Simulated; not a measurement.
# TlO3: one candidate of a structure search, part 2 of 4

Where does this trial cell of TlO3 go when cell and atoms are let free?

DFT PBE, scalar-relativistic, plane waves, PAW. The steps go on from the part before.

## (3) Rough relaxation on the coarse mesh

input.yaml: that of step 2 with these lines changed.

```diff
@@ -24 +24,6 @@
   eigenvalues: true
+relax:
+  adjacent_minimum: "off"
+  f_tol: 0.04
+  max_steps: 70
+  cell: { stress_2d_tol: 0.16 }
```

Command:

```console
> dft run input.yaml --threads 1 --pin off --max-ram 2048MiB --backend cpu --events-out ev --progress --plain --runs-dir out
```

What it wrote:

```text
Warning: crystal.periodic: the lattice vector that does not repeat stood 0.000° off the slab's normal, 17.000 Å along it as the deck builds it. The run solves the slab on a vector along the normal, 28.830 Å long, with every atom where it was (on the deck's vector they left 14.49 Å outside them, and the widest stretch free of ions among them is 2.10 Å). A fractional position that the run reports is one of the run's cell, which starts as this one, and not of the deck's: it goes into a deck with that cell's vectors. The slab on that cell runs as it stands in a deck that lists each atom with its symbol and moment, types crystal.periodic and leaves out crystal.checkpoint, crystal.saddle_side, crystal.structure_sha256, crystal.space_group, crystal.setting, crystal.reduce_to_primitive, crystal.supercell, crystal.defects and each atom's wyckoff. Where those keys changed the vectors of the plane, lay the indices of each lattice_plane and lattice_line anew on these rows. Along the normal they count this vector already. An outside_sphere can name other atoms there (type this run's as sites). In the order of the run's atom list the slab is: crystal.lattice: [[4.25296875, 0.0, 0.0], [0.0, 4.25296875, 0.0], [0.0, 0.0, 28.8296166]]; position: [0.0, 0.0, 0.2657513846368668]; position: [0.0, 0.0, 0.3384507080125374]; position: [0.5, 0.0, 0.2512206787377117]; position: [0.0, 0.5, 0.2512206787377117];
Warning: RAYON_NUM_THREADS=1 ignored (pool sized by the plan → 1); use --threads N
crystal.periodic: the lattice vector that does not repeat stood 0.000° off the slab's normal, 17.000 Å along it as the deck builds it. The run solves the slab on a vector along the normal, 28.830 Å long, with every atom where it was (on the deck's vector they left 14.49 Å outside them, and the widest stretch free of ions among them is 2.10 Å). A fractional position that the run reports is one of the run's cell, which starts as this one, and not of the deck's: it goes into a deck with that cell's vectors. The slab on that cell runs as it stands in a deck that lists each atom with its symbol and moment, types crystal.periodic and leaves out crystal.checkpoint, crystal.saddle_side, crystal.structure_sha256, crystal.space_group, crystal.setting, crystal.reduce_to_primitive, crystal.supercell, crystal.defects and each atom's wyckoff. Where those keys changed the vectors of the plane, lay the indices of each lattice_plane and lattice_line anew on these rows. Along the normal they count this vector already. An outside_sphere can name other atoms there (type this run's as sites). In the order of the run's atom list the slab is: crystal.lattice: [[4.25296875, 0.0, 0.0], [0.0, 4.25296875, 0.0], [0.0, 0.0, 28.8296166]]; position: [0.0, 0.0, 0.2657513846368668]; position: [0.0, 0.0, 0.3384507080125374]; position: [0.5, 0.0, 0.2512206787377117]; position: [0.0, 0.5, 0.2512206787377117];
Engine: dft, aarch64-unknown-linux-gnu
Pseudopotentials: kind: paw
Pseudopotential: Tl, paw, valence charge 13, recommended cutoff 420 eV (normal), Tl.paw
Pseudopotential: O, paw, valence charge 6, recommended cutoff 420 eV (normal), O.paw
Functional definition: PBE
  parameter kappa = 0.804
  parameter beta = 0.06672455060314922
  exchange = pbe_x(kappa = kappa, mu = beta*pi^2/3)
  correlation = pbe_c(beta = beta)
Crystal: 4 atoms, lattice volume = 521.463 Å³
Basis set: ecut = 420 eV, 10113 PW (Γ), exchange–correlation on 60×60×400 points (8 copies of the dense FFT grid, shifted against one another)
Bands: 20, of which v1, the nominal top of the filled ones, is band 16 counted from 1 (15 counted from 0)
Symmetry: 8 space group operations
Space group: P4mm (ITA 99), of the structure as read, at distance tolerance 8.0e-5 Å
k-points: 6 of 16
Non-local potential: Tl, projectors of the file, l = 0: 2, l = 1: 2, l = 2: 2, l = 3: 1
Non-local potential: O, projectors of the file, l = 0: 2, l = 1: 2, l = 2: 1
PAW form: soft (Blöchl's): semilocal exchange-correlation on the pseudo side does not see the compensation charge
PAW one-centre angular grid: Tl, 590 points (default); XC on 64 Gauss nodes
PAW one-centre angular grid: O, 110 points (default); XC on 64 Gauss nodes
Initial density: superposition of atomic densities (neutral atoms: chi_scale 0, normalization atom), corrected by the library's trained network
Initial wavefunctions: pseudopotential atomic-orbital guess
Functional: x = pbe(κ = 0.804, μ = 0.2195149727645171), c = pbe(β = 0.06672455060314922)
SCF iter   1: F=—  HF=-13134.419985 eV  |F-HF|=—  |Δ(HF+E_count)|=         —  Δρ=2.61e-2  dr2=8.57e0  ethr=1.77e-3  ⟨swp⟩=7.7  Hψ=740  notcnv=0
preconditioner: auto → LDOS  [metal: Δε(μ)=0.036 eV  Ē_g=11.552 eV  σ=0.100 eV  W_gap=0.20  n_scr=42 (ndim 8)  ℏωp=9.1 eV  f_vac=0.826  D(μ)=25.84/eV (n_scr^D=214)  β→1.0]
SCF iter   2: F=—  HF=-13134.334329 eV  |F-HF|=—  |Δ(HF+E_count)|=   8.57e-2  Δρ=1.60e-2  dr2=4.55e-1  ethr=1.77e-3  ⟨swp⟩=2.0  Hψ=186  notcnv=0
SCF iter   3: F=—  HF=-13134.323002 eV  |F-HF|=—  |Δ(HF+E_count)|=   1.13e-2  Δρ=8.74e-3  dr2=5.82e-1  ethr=1.47e-3  ⟨swp⟩=1.7  Hψ=125  notcnv=0
SCF iter   4: F=—  HF=-13134.339412 eV  |F-HF|=—  |Δ(HF+E_count)|=   1.64e-2  Δρ=6.63e-3  dr2=5.24e-1  ethr=1.47e-3  ⟨swp⟩=2.2  Hψ=133  notcnv=0
SCF iter   5: F=—  HF=-13134.343471 eV  |F-HF|=—  |Δ(HF+E_count)|=   4.06e-3  Δρ=2.09e-3  dr2=4.57e-2  ethr=1.47e-3  ⟨swp⟩=1.0  Hψ=128  notcnv=0
SCF iter   6: F=—  HF=-13134.357094 eV  |F-HF|=—  |Δ(HF+E_count)|=   1.36e-2  Δρ=4.42e-4  dr2=1.08e-3  ethr=1.48e-4  ⟨swp⟩=2.5  Hψ=141  notcnv=0
SCF iter   7: F=—  HF=-13134.358861 eV  |F-HF|=—  |Δ(HF+E_count)|=   1.77e-3  Δρ=2.98e-4  dr2=5.97e-4  ethr=3.49e-6  ⟨swp⟩=3.0  Hψ=257  notcnv=0
SCF iter   8: F=—  HF=-13134.358900 eV  |F-HF|=—  |Δ(HF+E_count)|=   3.93e-5  Δρ=3.14e-4  dr2=9.39e-4  ethr=1.93e-6  ⟨swp⟩=2.2  Hψ=201  notcnv=0
SCF iter   9: F=—  HF=-13134.358931 eV  |F-HF|=—  |Δ(HF+E_count)|=   3.09e-5  Δρ=1.55e-4  dr2=1.35e-4  ethr=1.93e-6  ⟨swp⟩=1.7  Hψ=134  notcnv=0
SCF iter  10: F=—  HF=-13134.358996 eV  |F-HF|=—  |Δ(HF+E_count)|=   6.46e-5  Δρ=7.05e-5  dr2=4.55e-5  ethr=4.36e-7  ⟨swp⟩=2.0  Hψ=172  notcnv=0
SCF iter  11: F=—  HF=-13134.358711 eV  |F-HF|=—  |Δ(HF+E_count)|=   2.85e-4  Δρ=2.42e-5  dr2=3.44e-6  ethr=1.47e-7  ⟨swp⟩=2.5  Hψ=208  notcnv=0
SCF iter  12: F=—  HF=-13134.358716 eV  |F-HF|=—  |Δ(HF+E_count)|=   5.43e-6  Δρ=6.59e-6  dr2=5.48e-7  ethr=1.11e-8  ⟨swp⟩=2.7  Hψ=250  notcnv=0
SCF iter  13: F=—  HF=-13134.358717 eV  |F-HF|=—  |Δ(HF+E_count)|=   2.88e-7  Δρ=4.17e-6  dr2=1.23e-7  ethr=1.77e-9  ⟨swp⟩=1.3  Hψ=143  notcnv=0
SCF iter  14: F=-13134.358717 eV  HF=-13134.358716 eV  |F-HF|=1.77e-7  |Δ(HF+E_count)|=   8.14e-8  Δρ=2.62e-6  dr2=4.67e-8  ethr=3.23e-10  ⟨swp⟩=9.8  Hψ=603  notcnv=0
SCF 1 converged in 14 iterations: F = -13134.358717 eV  dr2 = 4.67e-8
relax step   1: F+E_penalty+E_count = -13134.35871662 eV  Δ(F+E_penalty+E_count) = +0.000e0 eV  max|allowed force component| = 5.106e-1 eV/Å  Δτ_max = 0.0000 Å  P = -1.546 N/m  Ω = 521.463 Å³  fix = [c, alpha, beta]  reactions: c +0.000 N/m  (14 SCF iters, dr2 threshold 1.00e-7 eV, accepted)
Crystal: 4 atoms, lattice volume = 500.124 Å³
Basis set: ecut = 420 eV, 9689 PW (Γ), exchange–correlation on 60×60×400 points (8 copies of the dense FFT grid, shifted against one another)
Initial density: handed on by an earlier stage of this run
Initial wavefunctions: those handed on with the density
SCF iter   1: F=—  HF=-13134.638269 eV  |F-HF|=—  |Δ(HF+E_count)|=         —  Δρ=2.06e-2  dr2=4.05e0  ethr=3.10e-3  ⟨swp⟩=7.7  Hψ=682  notcnv=0
preconditioner: auto → LDOS  [metal: Δε(μ)=0.041 eV  Ē_g=11.418 eV  σ=0.100 eV  W_gap=0.23  n_scr=42 (ndim 8)  ℏωp=9.2 eV  f_vac=0.816  D(μ)=18.60/eV (n_scr^D=150)  β→1.0]
SCF iter   2: F=—  HF=-13134.598757 eV  |F-HF|=—  |Δ(HF+E_count)|=   3.95e-2  Δρ=2.07e-2  dr2=7.34e-1  ethr=3.10e-3  ⟨swp⟩=2.7  Hψ=191  notcnv=0
SCF iter   3: F=—  HF=-13134.548351 eV  |F-HF|=—  |Δ(HF+E_count)|=   5.04e-2  Δρ=6.02e-3  dr2=3.22e-1  ethr=2.37e-3  ⟨swp⟩=1.7  Hψ=131  notcnv=0
SCF iter   4: F=—  HF=-13134.554196 eV  |F-HF|=—  |Δ(HF+E_count)|=   5.84e-3  Δρ=4.20e-3  dr2=2.23e-1  ethr=1.04e-3  ⟨swp⟩=2.0  Hψ=182  notcnv=0
SCF iter   5: F=—  HF=-13134.560267 eV  |F-HF|=—  |Δ(HF+E_count)|=   6.07e-3  Δρ=2.59e-3  dr2=7.56e-2  ethr=7.18e-4  ⟨swp⟩=2.0  Hψ=158  notcnv=0
SCF iter   6: F=—  HF=-13134.562381 eV  |F-HF|=—  |Δ(HF+E_count)|=   2.11e-3  Δρ=1.60e-3  dr2=2.21e-2  ethr=2.44e-4  ⟨swp⟩=2.0  Hψ=149  notcnv=0
SCF iter   7: F=—  HF=-13134.562075 eV  |F-HF|=—  |Δ(HF+E_count)|=   3.06e-4  Δρ=6.59e-4  dr2=4.76e-3  ethr=7.14e-5  ⟨swp⟩=1.5  Hψ=131  notcnv=0
SCF iter   8: F=—  HF=-13134.562089 eV  |F-HF|=—  |Δ(HF+E_count)|=   1.41e-5  Δρ=2.71e-4  dr2=5.16e-4  ethr=1.54e-5  ⟨swp⟩=1.3  Hψ=138  notcnv=0
SCF iter   9: F=—  HF=-13134.562249 eV  |F-HF|=—  |Δ(HF+E_count)|=   1.60e-4  Δρ=1.51e-4  dr2=3.24e-4  ethr=1.66e-6  ⟨swp⟩=2.2  Hψ=195  notcnv=0
SCF iter  10: F=—  HF=-13134.562164 eV  |F-HF|=—  |Δ(HF+E_count)|=   8.53e-5  Δρ=8.74e-5  dr2=3.89e-5  ethr=1.04e-6  ⟨swp⟩=1.7  Hψ=177  notcnv=0
SCF iter  11: F=—  HF=-13134.562175 eV  |F-HF|=—  |Δ(HF+E_count)|=   1.10e-5  Δρ=5.48e-5  dr2=1.43e-5  ethr=1.25e-7  ⟨swp⟩=2.7  Hψ=204  notcnv=0
SCF iter  12: F=—  HF=-13134.562191 eV  |F-HF|=—  |Δ(HF+E_count)|=   1.59e-5  Δρ=3.41e-5  dr2=1.30e-5  ethr=4.60e-8  ⟨swp⟩=3.0  Hψ=213  notcnv=0
SCF iter  13: F=—  HF=-13134.562192 eV  |F-HF|=—  |Δ(HF+E_count)|=   1.47e-6  Δρ=1.80e-5  dr2=2.45e-6  ethr=4.18e-8  ⟨swp⟩=1.2  Hψ=121  notcnv=0
SCF iter  14: F=-13134.562194 eV  HF=-13134.562193 eV  |F-HF|=3.12e-7  |Δ(HF+E_count)|=   1.12e-6  Δρ=5.19e-6  dr2=1.91e-7  ethr=1.29e-9  ⟨swp⟩=7.8  Hψ=644  notcnv=0
SCF 2 converged in 14 iterations: F = -13134.562194 eV  dr2 = 1.91e-7
relax step   2: F+E_penalty+E_count = -13134.56219374 eV  Δ(F+E_penalty+E_count) = -2.035e-1 eV  max|allowed force component| = 3.668e-1 eV/Å  Δτ_max = 0.1253 Å  P = -1.508 N/m  Ω = 500.124 Å³  energy of the carried Pulay correction = +1.024e-2 eV  fix = [c, alpha, beta]  reactions: c -0.000 N/m  (14 SCF iters, dr2 threshold 4.00e-7 eV, accepted)
Crystal: 4 atoms, lattice volume = 460.423 Å³
Basis set: ecut = 420 eV, 8993 PW (Γ), exchange–correlation on 60×60×400 points (8 copies of the dense FFT grid, shifted against one another)
SCF iter   1: F=—  HF=-13134.795559 eV  |F-HF|=—  |Δ(HF+E_count)|=         —  Δρ=1.41e-2  dr2=1.02e0  ethr=3.10e-3  ⟨swp⟩=9.2  Hψ=681  notcnv=0
preconditioner: auto → LDOS  [metal: Δε(μ)=0.045 eV  Ē_g=11.445 eV  σ=0.100 eV  W_gap=0.25  n_scr=42 (ndim 8)  ℏωp=9.6 eV  f_vac=0.805  D(μ)=12.04/eV (n_scr^D=70)  β→1.0]
SCF iter   2: F=—  HF=-13134.719164 eV  |F-HF|=—  |Δ(HF+E_count)|=   7.64e-2  Δρ=1.12e-2  dr2=7.04e-1  ethr=3.10e-3  ⟨swp⟩=3.5  Hψ=246  notcnv=0
SCF iter   3: F=—  HF=-13134.712175 eV  |F-HF|=—  |Δ(HF+E_count)|=   6.99e-3  Δρ=3.55e-3  dr2=3.36e-2  ethr=2.27e-3  ⟨swp⟩=2.0  Hψ=133  notcnv=0
SCF iter   4: F=—  HF=-13134.712515 eV  |F-HF|=—  |Δ(HF+E_count)|=   3.40e-4  Δρ=1.93e-3  dr2=5.75e-2  ethr=1.08e-4  ⟨swp⟩=2.0  Hψ=188  notcnv=0
SCF iter   5: F=—  HF=-13134.713344 eV  |F-HF|=—  |Δ(HF+E_count)|=   8.29e-4  Δρ=1.55e-3  dr2=3.49e-2  ethr=1.08e-4  ⟨swp⟩=1.5  Hψ=123  notcnv=0
SCF iter   6: F=—  HF=-13134.713459 eV  |F-HF|=—  |Δ(HF+E_count)|=   1.15e-4  Δρ=9.27e-4  dr2=1.05e-2  ethr=1.08e-4  ⟨swp⟩=1.5  Hψ=123  notcnv=0
SCF iter   7: F=—  HF=-13134.713398 eV  |F-HF|=—  |Δ(HF+E_count)|=   6.07e-5  Δρ=3.64e-4  dr2=9.93e-4  ethr=3.37e-5  ⟨swp⟩=1.2  Hψ=123  notcnv=0
SCF iter   8: F=—  HF=-13134.713454 eV  |F-HF|=—  |Δ(HF+E_count)|=   5.63e-5  Δρ=8.27e-5  dr2=2.70e-5  ethr=3.20e-6  ⟨swp⟩=2.0  Hψ=178  notcnv=0
SCF iter   9: F=—  HF=-13134.713509 eV  |F-HF|=—  |Δ(HF+E_count)|=   5.44e-5  Δρ=4.32e-5  dr2=1.45e-5  ethr=8.70e-8  ⟨swp⟩=2.3  Hψ=198  notcnv=0
SCF iter  10: F=—  HF=-13134.713513 eV  |F-HF|=—  |Δ(HF+E_count)|=   4.27e-6  Δρ=2.65e-5  dr2=4.76e-6  ethr=4.68e-8  ⟨swp⟩=1.7  Hψ=139  notcnv=0
SCF iter  11: F=—  HF=-13134.713513 eV  |F-HF|=—  |Δ(HF+E_count)|=   3.69e-7  Δρ=1.39e-5  dr2=1.58e-6  ethr=1.54e-8  ⟨swp⟩=1.7  Hψ=135  notcnv=0
SCF iter  12: F=-13134.713514 eV  HF=-13134.713514 eV  |F-HF|=4.35e-7  |Δ(HF+E_count)|=   8.16e-7  Δρ=4.29e-6  dr2=1.15e-7  ethr=1.29e-9  ⟨swp⟩=7.0  Hψ=658  notcnv=0
SCF 3 converged in 12 iterations: F = -13134.713514 eV  dr2 = 1.15e-7
relax step   3: F+E_penalty+E_count = -13134.71351445 eV  Δ(F+E_penalty+E_count) = -1.513e-1 eV  max|allowed force component| = 4.208e-1 eV/Å  Δτ_max = 0.1404 Å  P = -0.843 N/m  Ω = 460.423 Å³  energy of the carried Pulay correction = +3.048e-2 eV  fix = [c, alpha, beta]  reactions: c -0.000 N/m  (12 SCF iters, dr2 threshold 4.00e-7 eV, accepted)
[... from here on, the SCF cycles and remarks between the steps are left out ...]
relax step   4: F+E_penalty+E_count = -13134.77032849 eV  Δ(F+E_penalty+E_count) = -5.681e-2 eV  max|allowed force component| = 9.226e-2 eV/Å  Δτ_max = 0.0729 Å  P = -0.453 N/m  Ω = 438.133 Å³  energy of the carried Pulay correction = +4.258e-2 eV  fix = [c, alpha, beta]  reactions: c -0.000 N/m  (10 SCF iters, dr2 threshold 4.00e-7 eV, accepted)
relax step   5: F+E_penalty+E_count = -13134.83181336 eV  Δ(F+E_penalty+E_count) = -6.148e-2 eV  max|allowed force component| = 4.922e-1 eV/Å  Δτ_max = 0.1341 Å  P = -0.877 N/m  Ω = 399.480 Å³  energy of the carried Pulay correction = +6.496e-2 eV  fix = [c, alpha, beta]  reactions: c -0.000 N/m  (9 SCF iters, dr2 threshold 4.00e-7 eV, accepted)
relax step   6: F+E_penalty+E_count = -13134.88137879 eV  Δ(F+E_penalty+E_count) = -4.957e-2 eV  max|allowed force component| = 3.796e-1 eV/Å  Δτ_max = 0.0894 Å  P = -0.348 N/m  Ω = 356.218 Å³  energy of the carried Pulay correction = +9.235e-2 eV  fix = [c, alpha, beta]  reactions: c -0.000 N/m  (9 SCF iters, dr2 threshold 4.00e-7 eV, accepted)
relax step   7: F+E_penalty+E_count = -13134.87058606 eV  Δ(F+E_penalty+E_count) = +1.079e-2 eV  max|allowed force component| = 5.929e-1 eV/Å  Δτ_max = 0.0572 Å  P = +0.784 N/m  Ω = 363.529 Å³  energy of the carried Pulay correction = +8.753e-2 eV  fix = [c, alpha, beta]  (8 SCF iters, dr2 threshold 4.00e-7 eV, rejected (line search))
relax step   8: F+E_penalty+E_count = -13134.88322557 eV  Δ(F+E_penalty+E_count) = -1.847e-3 eV  max|allowed force component| = 1.066e-2 eV/Å  Δτ_max = 0.0227 Å  P = +0.005 N/m  Ω = 359.915 Å³  energy of the carried Pulay correction = +8.990e-2 eV  fix = [c, alpha, beta]  reactions: c +0.000 N/m  (11 SCF iters, accepted)
relax step   9: F+E_penalty+E_count = -13134.86568713 eV  Δ(F+E_penalty+E_count) = +1.754e-2 eV  max|allowed force component| = 7.571e-3 eV/Å  Δτ_max = 0.0000 Å  P = -0.284 N/m  Ω = 359.915 Å³  fix = [c, alpha, beta]  reactions: c -0.000 N/m  stress off target by 2.84e-1 N/m on what of the cell is left free  SCF on the basis re-selected at this cell (its energy is not comparable with the rows above)  (8 SCF iters)
relax step  10: F+E_penalty+E_count = -13134.87865403 eV  Δ(F+E_penalty+E_count) = -1.297e-2 eV  max|allowed force component| = 1.486e-2 eV/Å  Δτ_max = 0.0351 Å  P = +0.152 N/m  Ω = 342.828 Å³  energy of the carried Pulay correction = +1.060e-2 eV  fix = [c, alpha, beta]  reactions: c +0.000 N/m  (8 SCF iters, dr2 threshold 1.29e-7 eV, accepted)
iter 1 solved again at ethr=9.45e-7 eV; its pass at ethr=3.10e-3 eV (dr2=2.93e-4 eV) is discarded
SCF iter   1: F=—  HF=-13134.870282 eV  |F-HF|=—  |Δ(HF+E_count)|=         —  Δρ=1.40e-4  dr2=9.81e-6  ethr=9.45e-7  ⟨swp⟩=5.0  Hψ=1341  notcnv=0
preconditioner: auto → LDOS  [metal: Δε(μ)=0.009 eV  Ē_g=11.441 eV  σ=0.100 eV  W_gap=0.05  n_scr=20 (ndim 8)  ℏωp=11.2 eV  f_vac=0.782  D(μ)=4.32/eV (n_scr^D=12)  β→1.0]
SCF iter   2: F=—  HF=-13134.870179 eV  |F-HF|=—  |Δ(HF+E_count)|=   1.04e-4  Δρ=5.17e-5  dr2=1.34e-5  ethr=3.16e-8  ⟨swp⟩=2.8  Hψ=242  notcnv=0
SCF iter   3: F=—  HF=-13134.870177 eV  |F-HF|=—  |Δ(HF+E_count)|=   1.30e-6  Δρ=1.18e-5  dr2=1.23e-6  ethr=3.16e-8  ⟨swp⟩=2.3  Hψ=205  notcnv=0
SCF iter   4: F=—  HF=-13134.870154 eV  |F-HF|=—  |Δ(HF+E_count)|=   2.37e-5  Δρ=7.01e-6  dr2=3.64e-7  ethr=3.97e-9  ⟨swp⟩=2.0  Hψ=180  notcnv=0
SCF iter   5: F=—  HF=-13134.870154 eV  |F-HF|=—  |Δ(HF+E_count)|=   3.62e-7  Δρ=4.40e-6  dr2=1.85e-7  ethr=1.18e-9  ⟨swp⟩=1.5  Hψ=125  notcnv=0
SCF iter   6: F=—  HF=-13134.870154 eV  |F-HF|=—  |Δ(HF+E_count)|=   3.36e-8  Δρ=2.00e-6  dr2=3.83e-8  ethr=5.98e-10  ⟨swp⟩=1.7  Hψ=143  notcnv=0
SCF iter   7: F=—  HF=-13134.870154 eV  |F-HF|=—  |Δ(HF+E_count)|=   3.10e-9  Δρ=3.64e-7  dr2=1.39e-9  ethr=1.24e-10  ⟨swp⟩=1.8  Hψ=154  notcnv=0
SCF iter   8: F=-13134.870154 eV  HF=-13134.870154 eV  |F-HF|=6.91e-11  |Δ(HF+E_count)|=  7.29e-10  Δρ=2.43e-7  dr2=1.41e-10  ethr=1.00e-12  ⟨swp⟩=8.5  Hψ=793  notcnv=0
SCF 11 converged in 8 iterations: F = -13134.870154 eV  dr2 = 1.41e-10
relax step  11: F+E_penalty+E_count = -13134.87015410 eV  Δ(F+E_penalty+E_count) = +8.500e-3 eV  max|allowed force component| = 1.505e-2 eV/Å  Δτ_max = 0.0000 Å  P = +0.032 N/m  Ω = 342.828 Å³  fix = [c, alpha, beta]  reactions: c +0.000 N/m  stress off target by 3.17e-2 N/m on what of the cell is left free  SCF on the basis re-selected at this cell (its energy is not comparable with the rows above)  (8 SCF iters)
basis re-selected at this cell: Δ(F+E_penalty+E_count) = +8.500e-3 eV, ΔP = -0.120 N/m vs the last step (what re-selecting the basis moved, of the pressure what is left beyond the Pulay correction that the steps carried, after the strain that the cell walked since its last selection, with what the two solves' SCF thresholds leave and, on support functions, any second-order correction that the steps lacked; it is no measure of the basis error at this ecutwfc). This SCF's stress stands 3.17e-2 N/m from its target on what of the cell is left free (relax.cell.stress_2d_tol is 1.60e-1 N/m) and its largest allowed force component is 1.50e-2 eV/Å (relax.f_tol is 4.00e-2 eV/Å): within both
SCF converged after 8 iterations
Free energy (F): -13134.870154 eV
Harris-Foulkes:  -13134.870154 eV  (|F-HF|=6.91e-11)
Internal energy: -13134.848572 eV  (E = F + TS)
E sigma→0 (E₀):  -13134.859363 eV
Entropy (-TS):   -0.021582 eV (-5.396 meV/atom)
Fermi energy:    -9.202900 eV
--- Per-component energies (eV) ---
  E_band       = -506.194100
  E_kinetic    = 844.609651
  E_local      = -43803.217732  (includes V_loc(G=0)·N_el)
  E_nonlocal   = 463.845222
  E_hartree    = 21392.912130
  E_xc         = -442.119814
  E_vxc        = -411.735763  (∫ρ·V_xc dr)
  E_paw        = -10640.973040  (= ΣΔE_a)
  E_vpaw       = -385.526772  (= ΣTr[D̂ρ^β])
  E_aug_tail   = 0.006666  (compensation charges beyond the density's cutoff)
  E_ewald      = 19050.088345
  E_smearing   = -0.021582  (= −TS)
  E_closure    = 0.000000  (closes the sum)
  Σ components = -13134.870154   (vs F -13134.870154, Δ=0.00e0)
--- Forces (eV/Å), atoms counted from 1 ---
  atom   1  Tl     0.00000000     0.00000000    -0.00071956
  atom   2  O      0.00000000     0.00000000     0.01505023
  atom   3  O      0.00000000     0.00000000    -0.00716436
  atom   4  O      0.00000000     0.00000000    -0.00716436
  max |Σ_I F_I| component: 1.96e-6 eV/Å
--- 2D stress c σ (N/m, compression-positive) ---
        0.031746       0.000000      -0.000000
        0.000000       0.031746       0.000000
       -0.000000       0.000000       0.000000
  P = ½ c Tr σ = 0.0317 N/m
--- Band table (eV; the first three rows and the last of 6) ---
  k-point 0: bands = ["-26.9138", "-25.3809", "-24.7305", "-19.1398", "-19.1398", "-18.9677", "-18.9493", "-18.7305", "-14.2727", "-11.6339", "-11.6339", "-10.4880", "-9.2093", "-9.2093", "-9.2006", "-8.6184", "-8.6184", "-6.9717", "-1.3347", "-0.2818"]
  k-point 1: bands = ["-26.6162", "-25.3524", "-25.0645", "-19.1966", "-19.1159", "-18.8221", "-18.8132", "-18.6533", "-14.0126", "-11.6793", "-11.2701", "-10.4084", "-9.8023", "-9.4997", "-9.3910", "-9.3188", "-8.9461", "-6.3254", "-2.2937", "-0.1318"]
  k-point 2: bands = ["-25.9096", "-25.8452", "-25.2873", "-19.1478", "-19.0894", "-18.9133", "-18.6548", "-18.4527", "-13.6166", "-11.3416", "-10.9736", "-10.5695", "-10.4339", "-10.0091", "-9.9118", "-9.7326", "-9.0301", "-5.4866", "-4.1957", "1.9171"]
  k-point 5: bands = ["-25.7299", "-25.7299", "-25.2717", "-19.1898", "-18.6582", "-18.6280", "-18.6280", "-18.6140", "-14.8528", "-12.3309", "-10.9790", "-10.9599", "-10.9599", "-9.6042", "-9.6042", "-8.5035", "-8.0296", "-4.8680", "-2.5510", "-2.5510"]
--- Relaxed structure (9 steps of the walk, 8 accepted, 2 SCFs on fresh bases) ---
  F+E_penalty+E_count = -13134.87015410 eV   max|allowed force component| = 1.505e-2 eV/Å   (the final SCF, on the basis selected at the relaxed cell)
  cell:  # Å, volume = 342.8280 Å³
    - [3.44840840054805, 8.141071722771138e-34, 7.670828097336653e-129]
    - [8.141071722771138e-34, 3.44840840054805, 0.0]
    - [5.199827368840253e-128, 0.0, 28.8296166]
  atoms:
    - { symbol: Tl, position: [-2.4993520763743483e-33, 6.588873714519077e-83, 0.284426683747488] }
    - { symbol: O, position: [4.452682600171701e-33, 1.260036934653891e-162, 0.35395671661841893] }
    - { symbol: O, position: [0.5, 2.1382117680737565e-50, 0.23413002487946039] }
    - { symbol: O, position: [7.045168343811551e-34, 0.5, 0.23413002487946039] }
```

It took 73 s on 1 thread of Arm Neoverse V1, shared host; peak memory 0.51 GiB.

Relaxation path:

| step | energy from step 1 (eV/cell) | largest force component (eV/Å) | area (Å²) |
| --- | --- | --- | --- |
| 1 | 0.0000 | 0.5106 | 18.088 |
| 2 | -0.2035 | 0.3668 | 17.348 |
| 3 | -0.3548 | 0.4208 | 15.970 |
| 4 | -0.4116 | 0.0923 | 15.197 |
| 5 | -0.4731 | 0.4922 | 13.857 |
| 6 | -0.5227 | 0.3796 | 12.356 |
| 7 | -0.5119 | 0.5929 | 12.610 |
| 8 | -0.5245 | 0.0107 | 12.484 |
| 9 | -0.5070 | 0.0076 | 12.484 |
| 10 | -0.5199 | 0.0149 | 11.892 |
| 11 | -0.5114 | 0.0150 | 11.892 |

Step 1 is the start. The plane-wave basis is chosen anew at steps 9, 11, where the geometry repeats and the energy can jump. Not accepted: step 7. The program itself set the box along c to 28.8 Å, to cut off the images.

|  | before | after |
| --- | --- | --- |
| a (Å) | 4.253 | 3.448 |
| b (Å) | 4.253 | 3.448 |
| γ (°) | 90.0 | 90.0 |
| area (Å²/atom) | 4.52 | 2.97 |
| thickness between outermost nuclei (Å) | 2.51 | 3.45 |
| shortest distance (Å) | 2.096 | 2.005 |
| layer group | p4mm (No. 55) | p4mm (No. 55) |

(Continued in part 3 of 4.)
